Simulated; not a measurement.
This script for a ladder of basis sets of BrHOSn, SMILES [OH][Sn][Br] with the DFT code, driven from Python holds a mistake.

Script `basis_brhosn.py`:
```python
# -*- coding: utf-8 -*-
"""How the energy of BrHOSn converges with the basis."""

import dft as az

XC = "b3lyp"
DISPERSION = "d4"


def main():
    geometry_ang = [
        ("O", [-0.4978, 0.5991, -0.8332]),
        ("Sn", [-0.2149, -0.4846, 0.7496]),
        ("Br", [2.2192, -0.9796, 0.9082]),
        ("H", [-1.4509, 0.8048, -0.845]),
    ]
    brhosn = az.Crystal.molecule()
    for symbol, xyz in geometry_ang:
        brhosn = brhosn.atom(symbol, xyz)

    calculation = brhosn.calculation().functional(XC, dispersion=DISPERSION)

    energies = {}
    for basis in ["def2-SVP", "def2-SVPD", "def2-TZVP", "def2-TZVPP"]:
        r = calculation.basis(gaussian=basis).run(outdir="tmp", threads=1).report
        size = r["n_frozen"] + r["n_occupied"][0] + r["n_virtual"][0]
        energies[basis] = (r["reference_energy_ev"] / 27.211386246, r["free_energy_ev"] / 27.211386246)
        print(f"{basis:14s} {size:4d} orbitals  reference {energies[basis][0]:14.6f} Ha  total {energies[basis][1]:14.6f} Ha")

    last = energies["def2-TZVPP"][1]
    for basis, (_, total) in energies.items():
        print(f"{basis:14s} lies {27.211386 * (total - last):9.4f} eV above def2-TZVPP")


if __name__ == "__main__":
    main()
```

```console
$ python basis_brhosn.py
Traceback (most recent call last):
  File "basis_brhosn.py", line 36, in <module>
    main()
    ~~~~^^
  File "basis_brhosn.py", line 25, in main
    r = calculation.basis(gaussian=basis).run(outdir="tmp", threads=1).report
        ~~~~~~~~~~~~~~~~~~~~~~~~~~~~~~~~~~~~~^^^^^^^^^^^^^^^^^^^^^^^^^
TypeError: Calculation.run() got an unexpected keyword argument 'outdir'
$ echo $?
1
```

Find the fault and give the corrected script.

The fault: run() has no such keyword. The change:

```diff
--- before
+++ after
@@ -24,3 +24,3 @@
     for basis in ["def2-SVP", "def2-SVPD", "def2-TZVP", "def2-TZVPP"]:
-        r = calculation.basis(gaussian=basis).run(outdir="tmp", threads=1).report
+        r = calculation.basis(gaussian=basis).run(threads=1).report
         size = r["n_frozen"] + r["n_occupied"][0] + r["n_virtual"][0]
```

With that change:

```console
$ python basis_brhosn.py
def2-SVP         77 orbitals  reference   -2864.078020 Ha  total   -2864.083852 Ha
def2-SVPD       104 orbitals  reference   -2864.097593 Ha  total   -2864.103425 Ha
def2-TZVP       135 orbitals  reference   -2864.504756 Ha  total   -2864.510588 Ha
def2-TZVPP      143 orbitals  reference   -2864.506493 Ha  total   -2864.512325 Ha
def2-SVP       lies   11.6593 eV above def2-TZVPP
def2-SVPD      lies   11.1267 eV above def2-TZVPP
def2-TZVP      lies    0.0473 eV above def2-TZVPP
def2-TZVPP     lies    0.0000 eV above def2-TZVPP
```

Notes:
- The drop along the ladder measures the basis error, and is no property of the molecule.
- The geometry is a force-field or estimated start, not a minimum of this method, and the last set is no limit. Much of the fall in a total is atomic energy, which cancels in bond and reaction energies.
- def2 sets replace the cores of elements past krypton by effective core potentials.
- Total less reference energy is the dispersion correction.
- b3lyp holds the VWN-RPA fit, as in Gaussian; the form of ORCA and Turbomole is b3lyp5.
- Finished in 14 s on 1 thread of Arm Neoverse V2, on a shared host, peak memory 0.36 GiB.
